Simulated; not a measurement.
# GeH3NS: relaxed scan of one distance from a Python script

Wanted for GeH3NS: a relaxed scan of one distance.

Computed with an electronic-structure code through its Python package. Level of theory: Hartree-Fock/def2-SVP.

**1. The system**

Bond lengths: N1–Ge2 1.797 Å, Ge2–S3 2.201 Å, N1–H4 1.107 Å, N1–H5 1.071 Å, S3–H6 1.422 Å. Angles: N1–Ge2–S3 109.1°, Ge2–N1–H4 106.3°, Ge2–N1–H5 110.3°, H4–N1–H5 104.8°, Ge2–S3–H6 92.6°.

No structure file is read: the coordinates are typed or built in the script.

**2. Script**

Input file relaxed_scan.py:

```python
'''Relaxed scan of one distance in GeH3NS.'''

import dft as az
from ase import Atoms
import numpy as np

atoms = Atoms(['N', 'Ge', 'S', 'H', 'H', 'H'], positions=[
    [-1.154, 0.2175, -0.7062],
    [0.2852, -0.7232, -0.185],
    [1.0794, 0.1463, 1.6745],
    [-0.7935, 1.242, -0.9218],
    [-1.5157, -0.1483, -1.6459],
    [2.1408, -0.7983, 1.7383],
])
geometry = az.Crystal.molecule_from_ase(atoms)

model = (
    geometry.calculation()
    .basis(gaussian='def2-SVP')
    .functional('HF')
    .accuracy('medium')
    .scf(lower_state_search='standard')
)
symbols = [site.symbol for site in geometry.cartesian_sites]
pairs = [(0, 1), (0, 3), (0, 4), (1, 2), (2, 5)]
print('held (A)   E (eV)        ', '  '.join(f'{symbols[i]}{i}-{symbols[j]}{j}' for i, j in pairs))
for length in [1.02, 1.11, 1.2, 1.33, 1.49]:
    r = model.relax(constraints=[az.DistanceConstraint((0, 3), at=length)], force_tolerance=0.02, max_steps=60).run(threads=1).report
    xyz = np.array(r['positions_ang'])
    print(f'{length:6.2f} {r["free_energy_ev"]:14.5f}  ', '  '.join(f'{np.linalg.norm(xyz[i] - xyz[j]):.3f}' for i, j in pairs))
```

**3. What the engine is handed**

The engine receives this input (first run):

```yaml
crystal:
  periodic: [false, false, false]
  atoms:
    - { symbol: "N", position_ang: [-1.154, 0.2175, -0.7062] }
    - { symbol: Ge, position_ang: [0.2852, -0.7232, -0.185] }
    - { symbol: S, position_ang: [1.0794, 0.1463, 1.6745] }
    - { symbol: H, position_ang: [-0.7935, 1.242, -0.9218] }
    - { symbol: H, position_ang: [-1.5157, -0.1483, -1.6459] }
    - { symbol: H, position_ang: [2.1408, -0.7983, 1.7383] }
accuracy: medium
basis:
  gaussian:
    orbitals: def2-SVP
hamiltonian:
  xc: hf
scf:
  lower_state_search: standard
relax:
  f_tol: 0.02
  max_steps: 60
  constraints:
    - { distance: [0, 3], at: 1.02 }
```

**4. Launch**

Command:

```sh
$ python relaxed_scan.py
```

Standard output:

```text
held (A)   E (eV)         N0-Ge1  N0-H3  N0-H4  Ge1-S2  S2-H5
DeckWarning: relax.constraints: the input's atoms, or those drawn, lie off the distances that are held; a relaxation that starts there is brought onto them ahead of its first SCF, by positions alone, an atom by 4.36e-2 Å at the most. With the symmetry detection on, the symmetry is detected on the input's atoms as so brought (as typed, where only the drawn atoms reach the distances), and notices that speak of the structure as typed mean those atoms
  1.02   -68809.51740   1.803  1.020  1.002  2.266  1.335
  1.11   -68809.29008   1.802  1.110  1.002  2.264  1.335
  1.20   -68808.85481   1.801  1.200  1.002  2.262  1.335
  1.33   -68808.05500   1.799  1.330  1.002  2.263  1.336
  1.49   -68806.99987   1.796  1.490  1.003  2.259  1.335
```

(Warnings from the package without file and line, repeats left out.)

Run time: 83 s. Hardware: 1 thread of Arm Neoverse V1, shared host; peak memory 0.23 GiB.

**5. What each run gave**

From the records of these 5 runs:

| run | distance (Å) | energy from run 1 (eV) | SCF cycles in all | CPU time (s) |
| --- | --- | --- | --- | --- |
| 1 | 1.02 | 0.0000 | 82 | 15 |
| 2 | 1.11 | 0.2273 | 75 | 14 |
| 3 | 1.20 | 0.6626 | 88 | 17 |
| 4 | 1.33 | 1.4624 | 90 | 17 |
| 5 | 1.49 | 2.5175 | 93 | 19 |

**6. The relaxation of run 1, step by step**

Relaxation path:

| step | energy from step 1 (eV) | largest force component (eV/Å) |
| --- | --- | --- |
| 1 | 0.0000 | 2.6055 |
| 2 | -0.4710 | 1.4776 |
| 3 | -0.5975 | 1.1066 |
| 4 | -0.6959 | 0.8520 |
| 5 | -0.7473 | 0.4578 |
| 6 | -0.7480 | 0.3443 |
| 7 | -0.7800 | 0.1099 |
| 8 | -0.7819 | 0.0261 |
| 9 | -0.7820 | 0.0090 |

Step 1 is the start.

Before: Bond lengths: N1–Ge2 1.797 Å, Ge2–S3 2.201 Å, N1–H4 1.107 Å, N1–H5 1.071 Å, S3–H6 1.422 Å. Angles: N1–Ge2–S3 109.1°, Ge2–N1–H4 106.3°, Ge2–N1–H5 110.3°, H4–N1–H5 104.8°, Ge2–S3–H6 92.6°.

After: Bond lengths: N1–Ge2 1.803 Å, Ge2–S3 2.266 Å, N1–H4 1.020 Å, N1–H5 1.002 Å, S3–H6 1.335 Å. Angles: N1–Ge2–S3 95.8°, Ge2–N1–H4 126.7°, Ge2–N1–H5 121.3°, H4–N1–H5 112.0°, Ge2–S3–H6 96.1°.

**7. How the relaxation of run 5 went**

The steps of the relaxation:

```
step  E - E(step 1) (eV)  largest force component (eV/Å)
   1              0.0000                          2.8105
   2             -0.4699                          1.0156
   3             -0.5239                          0.8945
   4             -0.5912                          0.9139
   5             -0.6293                          0.7572
   6             -0.6601                          1.2100
   7             -0.6268                          0.7591
   8             -0.7031                          0.1669
   9             -0.7040                          0.1026
  10             -0.7068                          0.0426
  11             -0.7069                          0.0149
```

Step 1 is the start. Step 7 was tried and not accepted.

Before: Bond lengths: N1–Ge2 1.797 Å, Ge2–S3 2.201 Å, N1–H4 1.107 Å, N1–H5 1.071 Å, S3–H6 1.422 Å. Angles: N1–Ge2–S3 109.1°, Ge2–N1–H4 106.3°, Ge2–N1–H5 110.3°, H4–N1–H5 104.8°, Ge2–S3–H6 92.6°.

After: Bond lengths: N1–Ge2 1.796 Å, Ge2–S3 2.259 Å, N1–H5 1.003 Å, S3–H6 1.335 Å. Angles: N1–Ge2–S3 96.1°, Ge2–N1–H5 127.7°, Ge2–S3–H6 96.7°.

**8. Summary of results**

| quantity | value |
| --- | --- |
| runs compared | 5 |
| range of energy | 2.518 eV |
| lowest point, distance (Å) | 1.02 |

What this shows: The lowest point is at the first value of the scan; the highest lies 2.518 eV above it. The distance scanned is the script's pair 0, 3. Run 1: After 8 moves the largest shift is 0.406 Å, of atom 4 (H). Run 5: The relaxation took 9 moves; the largest shift is 0.468 Å, of atom 2 (Ge). The energies are electronic: no zero-point or thermal terms, and the basis set is short of its limit.
